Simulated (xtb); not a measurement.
# singlet C3H9SSi+: a chain of runs

Aim: a geometry optimisation (singlet C3H9SSi+, GFN2-xTB), then vibrational wavenumbers (singlet C3H9SSi+, GFN2-xTB) of C3H9SSi. 

The results are computed with xtb 6.7.1 later snapshot.

**1. The structure to begin with**

The species is C3H9SSi+ (14 atoms), meant as a singlet with charge +1. SMILES of the parent species: `[CH2][Si](C)(C)S`. The shape comes from a force field and isn't a relaxed structure. This is one conformer, not always the lowest. That shape belongs to the parent species and isn't relaxed for this state. The run starts from this shape.

Bond lengths: C1–Si2 1.751 Å, Si2–C3 1.825 Å, Si2–C4 1.798 Å, Si2–S5 2.168 Å, C1–H6 1.129 Å, C1–H7 1.114 Å, C3–H8 1.123 Å, C3–H9 1.122 Å, C3–H10 1.114 Å, C4–H11 1.136 Å, C4–H12 1.140 Å, C4–H13 1.020 Å, S5–H14 1.343 Å. Some angles: C1–Si2–C3 110.8°, C1–Si2–C4 114.1°, C1–Si2–S5 105.7°, C3–Si2–C4 110.2°, C3–Si2–S5 108.6°, C4–Si2–S5 107.1°, Si2–C1–H6 122.4°, Si2–C1–H7 122.2°, Si2–C3–H8 113.3°, Si2–C3–H9 114.5°.

**2. A structure relaxation at GFN2-xTB (run 1)**

input.xyz

```xyz
14

C     -0.787200     1.573900    -0.327200
Si     0.108800     0.077800    -0.167100
C      1.354400     0.206500     1.160700
C     -0.923500    -1.372900     0.086600
S      1.137700    -0.195000    -2.056200
H     -1.909700     1.621700    -0.214600
H     -0.289300     2.542400    -0.561800
H      2.027700    -0.690200     1.227500
H      2.072300     1.061100     1.043800
H      0.917800     0.356400     2.174300
H     -1.733900    -1.480800    -0.702000
H     -1.537600    -1.283500     1.043400
H     -0.470500    -2.286500     0.122100
H      0.020100    -0.160000    -2.800600
```

On the command line:

```bash
$ xtb input.xyz -o vtight --pop --cma -c 1 --gfn 2 > run.log
```

Output:

```text
* xtb version 6.7.1
[...]
          :  # basis functions                  41          :
[...]
          :  # electrons                        30          :
[...]
          :  Hamiltonian                  GFN2-xTB          :
[...]
          :  net charge                          1          :
          :  unpaired electrons                  0          :
[...]
   *** convergence criteria satisfied after 24 iterations ***
[...]
   *** GEOMETRY OPTIMIZATION CONVERGED AFTER 40 ITERATIONS ***
[...]
   *** convergence criteria satisfied after 3 iterations ***
[...]
         ::                     SUMMARY                     ::
         :::::::::::::::::::::::::::::::::::::::::::::::::::::
         :: total energy             -15.533328807859 Eh    ::
         :: gradient norm              0.000051696332 Eh/a0 ::
         :: HOMO-LUMO gap              3.041592764982 eV    ::
         ::.................................................::
         :: SCC energy               -15.725013163724 Eh    ::
         :: -> isotropic ES            0.104385477464 Eh    ::
         :: -> anisotropic ES         -0.013920013105 Eh    ::
         :: -> anisotropic XC          0.002408695068 Eh    ::
         :: -> dispersion             -0.007904645814 Eh    ::
         :: repulsion energy           0.191684355865 Eh    ::
         :: add. restraining           0.000000000000 Eh    ::
         :: total charge               1.000000000000 e     ::
         :::::::::::::::::::::::::::::::::::::::::::::::::::::
[...]
        15        2.0000           -0.5457407             -14.8504 (HOMO)
        16                         -0.4339642             -11.8088 (LUMO)
[...]
     #   Z          covCN         q      C6AA      α(0)
     1   6          3.691    -0.131    23.221     6.896
     2  14          3.282     0.587   120.504    22.424
     3   6          3.651    -0.211    25.058     7.190
     4   6          3.650    -0.213    25.104     7.197
     5  16          2.538    -0.126   146.331    20.360
     6   1          0.925     0.102     1.770     2.081
     7   1          0.925     0.104     1.745     2.066
     8   1          0.925     0.119     1.619     1.990
     9   1          0.924     0.129     1.546     1.945
    10   1          0.925     0.115     1.657     2.013
    11   1          0.924     0.122     1.595     1.975
    12   1          0.925     0.110     1.694     2.035
    13   1          0.925     0.118     1.632     1.998
    14   1          0.923     0.176     1.232     1.736
[...]
     #   Z sym  total        # sym  WBO       # sym  WBO       # sym  WBO
 ---------------------------------------------------------------------------
     1   6      3.953 --     5      1.001     6      0.967     7      0.965
                             2      0.893
     2  14      3.459 --     3      1.011     4      1.003     1      0.893
                             5      0.325
     3   6      3.982 --     2      1.011    10      0.950     8      0.947
                             9      0.938
     4   6      3.983 --     2      1.003    12      0.955    13      0.947
                            11      0.940
     5  16      2.334 --     1      1.001    14      0.959     2      0.325
     6   1      0.990 --     1      0.967
     7   1      0.989 --     1      0.965
     8   1      0.986 --     3      0.947
     9   1      0.983 --     3      0.938
[...]
molecular dipole:
                 x           y           z       tot (Debye)
 q only:       -0.146       0.135      -0.139
   full:        0.011       0.250       0.125       0.711
molecular quadrupole (traceless):
[...]
          | TOTAL ENERGY              -15.533328807859 Eh   |
          | GRADIENT NORM               0.000051696332 Eh/α |
          | HOMO-LUMO GAP               3.041592764982 eV   |
           -------------------------------------------------
[...]
```

Standard error:

```text
normal termination of xtb
```

Wall time 0.46 s (1 thread of Arm Neoverse N1, shared host).

Step by step:

| step | energy from the first frame kept (eV) |
| --- | --- |
| 0 | 0.0000 |
| 2 | -0.7978 |
| 4 | -1.2950 |
| 6 | -2.4002 |
| 8 | -2.7040 |
| 10 | -2.8512 |
| 12 | -2.8989 |
| 14 | -2.9227 |
| 16 | -2.9450 |
| 18 | -2.9541 |
| 20 | -2.9550 |
| 22 | -2.9559 |
| 24 | -2.9567 |
| 26 | -2.9575 |
| 28 | -2.9581 |
| 30 | -2.9587 |
| 32 | -2.9589 |
| 34 | -2.9590 |
| 36 | -2.9590 |
| 38 | -2.9590 |
| 39 | -2.9591 |

After the run. Bond lengths: C1–Si2 1.884 Å, Si2–C3 1.881 Å, Si2–C4 1.884 Å, C1–S5 1.862 Å, C1–H6 1.084 Å, C1–H7 1.086 Å, C3–H8 1.090 Å, C3–H9 1.091 Å, C3–H10 1.089 Å, C4–H11 1.091 Å, C4–H12 1.089 Å, C4–H13 1.090 Å, S5–H14 1.334 Å. Some angles: C1–Si2–C3 116.0°, C1–Si2–C4 116.2°, C3–Si2–C4 127.4°, Si2–C1–S5 87.2°, Si2–C1–H6 120.8°, Si2–C1–H7 117.3°, S5–C1–H6 110.9°, S5–C1–H7 107.8°, Si2–C3–H8 111.4°, Si2–C3–H9 111.5°.

**3. Cation: vibrational wavenumbers at GFN2-xTB (run 2)**

.CHRG

```
1
```

.UHF

```
0
```

detailed.inp

```
$hess
   step=0.01
$thermo
   sthr=1
   temp=77.0,298.15
$end
```

start.xyz

```xyz
14
C3H9SSi
C      0.60287600    -0.23158800     1.66971200
Si    -0.16767900    -0.12768000    -0.04667400
C     -0.38007400    -1.75995400    -0.95642800
C     -0.47581200     1.60596700    -0.71783000
S      2.26226500    -0.13784200     0.82957300
H      0.48380500     0.57691800     2.38122100
H      0.54477300    -1.18517100     2.18562300
H     -0.10863500    -1.66810100    -2.00812500
H      0.24138400    -2.54470700    -0.52155700
H     -1.41356800    -2.10256100    -0.92192200
H     -0.22702800     2.38332700     0.00660400
H     -1.52315600     1.73678500    -0.98512100
H      0.10463000     1.79328100    -1.62127800
H      2.41885600     1.18368000     0.92765900
```

On the command line:

```bash
$ xtb start.xyz -I detailed.inp --pop --cma --hess -P 1 > start.out 2> xtb.err
```

Output (excerpt; [...] marks lines left out):

```text
* xtb version 6.7.1
[...]
          :  # basis functions                  41          :
[...]
          :  # electrons                        30          :
[...]
          :  Hamiltonian                  GFN2-xTB          :
[...]
          :  net charge                          1          :
          :  unpaired electrons                  0          :
[...]
   *** convergence criteria satisfied after 14 iterations ***
[...]
         ::                     SUMMARY                     ::
         :::::::::::::::::::::::::::::::::::::::::::::::::::::
         :: total energy             -15.533328807766 Eh    ::
         :: gradient norm              0.000051659689 Eh/a0 ::
         :: HOMO-LUMO gap              3.041563872434 eV    ::
         ::.................................................::
         :: SCC energy               -15.725013074631 Eh    ::
         :: -> isotropic ES            0.104383561836 Eh    ::
         :: -> anisotropic ES         -0.013920160192 Eh    ::
         :: -> anisotropic XC          0.002408396862 Eh    ::
         :: -> dispersion             -0.007904634082 Eh    ::
         :: repulsion energy           0.191684266864 Eh    ::
         :: add. restraining           0.000000000000 Eh    ::
         :: total charge               1.000000000000 e     ::
         :::::::::::::::::::::::::::::::::::::::::::::::::::::
[...]
        15        2.0000           -0.5457406             -14.8504 (HOMO)
        16                         -0.4339640             -11.8088 (LUMO)
[...]
molecular dipole:
                 x           y           z       tot (Debye)
 q only:        0.242      -0.101       0.108
   full:       -0.024      -0.244       0.234       0.862
molecular quadrupole (traceless):
[...]
          | TOTAL ENERGY              -15.533328807857 Eh   |
          | TOTAL ENTHALPY            -15.415579698865 Eh   |
          | TOTAL FREE ENERGY         -15.460594981616 Eh   |
          | GRADIENT NORM               0.000051619167 Eh/α |
[...]
```

Standard error:

```text
normal termination of xtb
```

Run time: 0.83 s. Hardware: 1 thread of Arm Neoverse N1, shared host.

**4. Summary of results**

| quantity | value |
| --- | --- |
| run 1, GFN2-xTB: total energy at the end | -15.53333 Eh |
| run 1, GFN2-xTB: HOMO energy | -14.85 eV |
| run 1, GFN2-xTB: LUMO energy | -11.81 eV |
| run 1, GFN2-xTB: HOMO–LUMO gap | 3.04 eV |
| run 1, GFN2-xTB: dispersion energy | -20.75 kJ/mol |
| run 1, GFN2-xTB: mean polarisability (D4 model) | 81.9 bohr³ |
| cation: total energy | -15.53333 Eh |
| cation: HOMO energy | -14.85 eV |
| cation: LUMO energy | -11.81 eV |
| cation: HOMO–LUMO gap | 3.04 eV |
| cation: dispersion energy | -20.75 kJ/mol |
| cation: mean polarisability (D4 model) | 81.9 bohr³ |
| cation: lowest harmonic wavenumber | 56 cm⁻¹ |
| cation: highest harmonic wavenumber | 3047 cm⁻¹ |
| cation: zero-point energy | 282.6 kJ/mol |

The optimisation (run 1, GFN2-xTB) took 40 steps and changed the energy by -2.959 eV. Bonds broke or formed on the way. Mulliken charges (run 1, GFN2-xTB) run from -0.21 on C4 to +0.59 on Si2. All 36 modes are real, so the shape is a minimum at this level.
